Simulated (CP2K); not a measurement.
# PM3 run of CH6BIn (SMILES C[BH][InH2])

What is the energy difference between two shapes of CH6BIn at PM3? 

Program for the calculation: CP2K 2026.2.

1 further run of the same task is left out (set aside as unsound or not needed).

### Step 1. The structure to begin with

CH6BIn: 9 atoms, total charge 0, spin state singlet. As SMILES, `C[BH][InH2]`. Geometry: a GFN2-xTB relaxation, a rough one for these elements and not checked as a minimum.

Bond lengths: C1–B2 1.555 Å, B2–In3 2.305 Å, C1–H4 1.090 Å, C1–H5 1.096 Å, C1–H6 1.094 Å, B2–H7 1.173 Å, In3–H8 1.766 Å, In3–H9 1.770 Å. Some angles: C1–B2–In3 115.5°, C1–B2–H7 121.3°, In3–B2–H7 123.1°, B2–C1–H4 115.6°, B2–C1–H5 106.1°, B2–C1–H6 113.8°, B2–In3–H8 121.9°, B2–In3–H9 129.7°, H4–C1–H5 106.2°, H4–C1–H6 108.7°.

### Step 2. The energy at PM3

qs.inp reads:

```
&GLOBAL
  PROJECT qs
  RUN_TYPE ENERGY
  PRINT_LEVEL MEDIUM
&END GLOBAL

&FORCE_EVAL
  METHOD QUICKSTEP
  &DFT
    &QS
      METHOD PM3
      EPS_DEFAULT 1.0E-10
      &SE
        &COULOMB
          CUTOFF [angstrom] 50
          RC_RANGE [angstrom] 0
        &END COULOMB
        &EXCHANGE
          CUTOFF [angstrom] 50
          RC_RANGE [angstrom] 0
        &END EXCHANGE
      &END SE
    &END QS
    # cluster boundary conditions
    &POISSON
      PERIODIC NONE
      POISSON_SOLVER ANALYTIC
    &END POISSON
    # self-consistent field
    &SCF
      SCF_GUESS ATOMIC
      EPS_SCF 1.0E-07
      MAX_SCF 30
      &OT
        MINIMIZER DIIS
        PRECONDITIONER FULL_SINGLE_INVERSE
      &END OT
      &OUTER_SCF
        EPS_SCF 1.0E-07
        MAX_SCF 5
      &END OUTER_SCF
    &END SCF
    # extra output
    &PRINT
      &MOMENTS
        PERIODIC F
        REFERENCE COM
        MAX_MOMENT 1
      &END MOMENTS
      &MO_CUBES
        NLUMO 5
        NHOMO -1
        WRITE_CUBE F
      &END MO_CUBES
      &HIRSHFELD OFF
      &END HIRSHFELD
    &END PRINT
  &END DFT
  &SUBSYS
    # box in angstrom
    &CELL
      ABC 14.5 16.1 16.6
      PERIODIC NONE
    &END CELL
    &COORD
      C      6.813245     9.221155     6.436410
      B      6.858655     9.219535     7.990660
      In     7.949585     7.429115     8.948270
      H      5.983395     9.768025     5.989700
      H      7.726635     9.729975     6.106640
      H      6.855405     8.222465     5.992150
      H      6.413215    10.106845     8.614960
      H      8.384675     5.993155     8.016450
      H      8.516605     7.209275    10.610300
    &END COORD
  &END SUBSYS
&END FORCE_EVAL
```

Started as:

```
$ OMP_NUM_THREADS=1 cp2k.psmp -i qs.inp > qs.out 2>&1
```

Output:

```text
CP2K| version string:                                       CP2K version 2026.2
[...]
 GLOBAL| Method name                                                        CP2K
[...]
 GLOBAL| Run type                                                         ENERGY
[...]
                             - Atoms:                                          9
[...]
                             - Spherical basis functions:                     18
[...]
 Number of electrons:                                                         16
[...]
     1 OT DIIS     0.80E-01    0.0     0.32446927        -8.7061728228 -8.71E+00
[...]
    26 OT DIIS     0.80E-01    0.0     0.00000009       -11.7995694415 -4.51E-13
  *** SCF run converged in    26 steps ***
  Core-core repulsion energy [eV]:                            592.25360769212318
  Core Hamiltonian energy [eV]:                              -446.73572901839441
  Two-electron integral energy [eV]:                         -933.20098417770384
  Electronic energy [eV]:                                    -913.33622110724639
  Total energy [eV]:                                         -321.08261341512309
  Atomic reference energy [eV]:                               323.12097879244294
  Heat of formation [kcal/mol]:                                47.00582600683403
[...]
 SE_DIPOLE| Moment [Debye]          0.71235007      -1.26836969       1.21213500
 SE_DIPOLE| Derivative [a.u.]       0.00000000       0.00000000       0.00000000
 *** WARNING in qs_scf_post_se.F:140 :: Printing of MO cube files not ***
 *** implemented for Semi-Empirical method.                           ***
 ENERGY| Total FORCE_EVAL ( QS ) energy [hartree]            -11.799569441513782
[...]
```

It took 0.71 s on 1 thread of Arm Neoverse V1, shared host.

### Step 3. The distorted shape

molecule.inp reads:

```
&GLOBAL
  PROJECT molecule
  RUN_TYPE ENERGY
  PRINT_LEVEL MEDIUM
&END GLOBAL
&FORCE_EVAL
  METHOD Quickstep
  &DFT
    &QS
      METHOD PM3
      EPS_DEFAULT 1.0E-10
      &SE
        &COULOMB
          CUTOFF [angstrom] 50
          RC_RANGE [angstrom] 0
        &END COULOMB
        &EXCHANGE
          CUTOFF [angstrom] 50
          RC_RANGE [angstrom] 0
        &END EXCHANGE
      &END SE
    &END QS
    &POISSON
      PERIODIC NONE
      POISSON_SOLVER ANALYTIC
    &END POISSON
    # self-consistent field
    &SCF
      SCF_GUESS ATOMIC
      EPS_SCF 1.0E-07
      MAX_SCF 30
      &OT
        MINIMIZER DIIS
        PRECONDITIONER FULL_SINGLE_INVERSE
      &END OT
      &OUTER_SCF
        EPS_SCF 1.0E-07
        MAX_SCF 5
      &END OUTER_SCF
    &END SCF
    &PRINT
      &MOMENTS
        PERIODIC F
        REFERENCE COM
        MAX_MOMENT 1
      &END MOMENTS
      &MO_CUBES
        NLUMO 5
        NHOMO -1
        WRITE_CUBE F
      &END MO_CUBES
      &HIRSHFELD OFF
      &END HIRSHFELD
    &END PRINT
  &END DFT
  # atoms, cell and kinds
  &SUBSYS
    &CELL
      ABC 14.5 16.1 16.6
      PERIODIC NONE
    &END CELL
    &COORD
      C      6.782102     9.178820     6.371912
      B      6.863914     9.235511     7.973928
      In     7.936496     7.422462     8.947308
      H      5.985012     9.748187     6.015319
      H      7.712510     9.759664     6.092431
      H      6.854796     8.244384     5.978961
      H      6.419199    10.114191     8.569548
      H      8.417506     5.985809     7.961955
      H      8.514988     7.197329    10.621040
    &END COORD
  &END SUBSYS
&END FORCE_EVAL
```

Started as:

```
$ OMP_NUM_THREADS=1 cp2k.psmp molecule.inp > molecule.out
```

Output:

```text
CP2K| version string:                                       CP2K version 2026.2
[...]
 GLOBAL| Method name                                                        CP2K
[...]
 GLOBAL| Run type                                                         ENERGY
[...]
                             - Atoms:                                          9
[...]
                             - Spherical basis functions:                     18
[...]
 Number of electrons:                                                         16
[...]
     1 OT DIIS     0.80E-01    0.0     0.32581117        -8.6612476125 -8.66E+00
[...]
    27 OT DIIS     0.80E-01    0.0     0.00000008       -11.7871257792 -2.38E-13
  *** SCF run converged in    27 steps ***
  Core-core repulsion energy [eV]:                            592.16886283435622
  Core Hamiltonian energy [eV]:                              -446.66082354649120
  Two-electron integral energy [eV]:                         -932.50408686378148
  Electronic energy [eV]:                                    -912.91286697838200
  Total energy [eV]:                                         -320.74400414402572
  Atomic reference energy [eV]:                               323.12097879244294
  Heat of formation [kcal/mol]:                                54.81434191796753
[...]
 SE_DIPOLE| Moment [Debye]          0.68698082      -1.30337162       1.11510154
 SE_DIPOLE| Derivative [a.u.]       0.00000000       0.00000000       0.00000000
 *** WARNING in qs_scf_post_se.F:140 :: Printing of MO cube files not ***
 *** implemented for Semi-Empirical method.                           ***
 ENERGY| Total FORCE_EVAL ( QS ) energy [hartree]            -11.787125779225882
[...]
```

It took 0.77 s on 1 thread of Arm Neoverse V1, shared host.

### Step 4. Outcome

Level: PM3.

```
                              quantity          value
             first shape: total energy   -11.79957 Eh
            first shape: dipole moment         1.89 D
        first shape: heat of formation  47.0 kcal/mol
         distorted shape: total energy   -11.78713 Eh
        distorted shape: dipole moment         1.85 D
    distorted shape: heat of formation  54.8 kcal/mol
energy change with the atoms displaced       0.339 eV
```

**Reading.** With the atoms displaced the energy rises by 0.34 eV (7.8 kcal/mol). The first shape isn't relaxed at this level, so the change isn't measured from a minimum.
